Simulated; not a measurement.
# In2SnTe2: the cost of one run

Program: an electronic-structure code. Level of theory: DFT PBE, scalar-relativistic, plane waves, PAW. These are calculated values, not measurements.

## (1) The starting structure

Symmetry: P4/mmm, No. 123, tetragonal system. Conventional cell: a = 4.775 Å, b = 4.775 Å, c = 6.416 Å, α = 90.00°, β = 90.00°, γ = 90.00°. In (site symmetry mmm) has 4 Te at 2.73 Å as nearest neighbours. Sn (site symmetry 4/mmm) has 8 Te at 3.87 Å and 8 In at 4.00 Å as nearest neighbours. Te (site symmetry 4mm) is surrounded by 1 Te at 2.63 Å and 4 In at 2.73 Å.

Structure file:

```
In Sn Te
1.0
     4.77480    0.00000    0.00000
     0.00000    4.77480    0.00000
     0.00000    0.00000    6.41596
In Sn Te
2 1 2
Cartesian
  2.3874 0.0000 3.2080
  0.0000 2.3874 3.2080
  0.0000 0.0000 0.0000
  2.3874 2.3874 4.5253
  2.3874 2.3874 1.8907
```

Recipe of the guess: species swapped into a database cell of BaP2Pd2 (P4/mmm, No. 123), with Sn on the Ba sites, Te on the P sites and In on the Pd sites. The dimensions are guesses.

## (2) A first look at the guess

Input file input.yaml:

```yaml
crystal:
  lattice:
    - [4.77480156, 0.0, 0.0]
    - [0.0, 4.77480156, 0.0]
    - [0.0, 0.0, 6.41596326]
  atoms:
    - { symbol: In, position: [0.5, 0.0, 0.5] }
    - { symbol: In, position: [0.0, 0.5, 0.5] }
    - { symbol: Sn, position: [0.0, 0.0, 0.0] }
    - { symbol: Te, position: [0.5, 0.5, 0.70531934] }
    - { symbol: Te, position: [0.5, 0.5, 0.29468066] }
basis:
  ecutwfc: 420
kpoints:
  mp_grid: { grid: [4, 4, 4] }
hamiltonian:
  xc: pbe
scf:
  occupations: { method: gaussian, width: 0.1 }
  lower_state_search: "off"
output:
  forces: true
  stress: true
  eigenvalues: true
```

Run with:

```
> dft run input.yaml --threads 1 --pin off --max-ram 2560MiB --backend cpu --events-out ev --progress --plain --runs-dir out
```

Q: Estimate wall time and peak memory on 1 thread of Intel Xeon 6975P-C (Granite Rapids), shared host.

About 5.1 s, with a peak of 0.49 GiB.
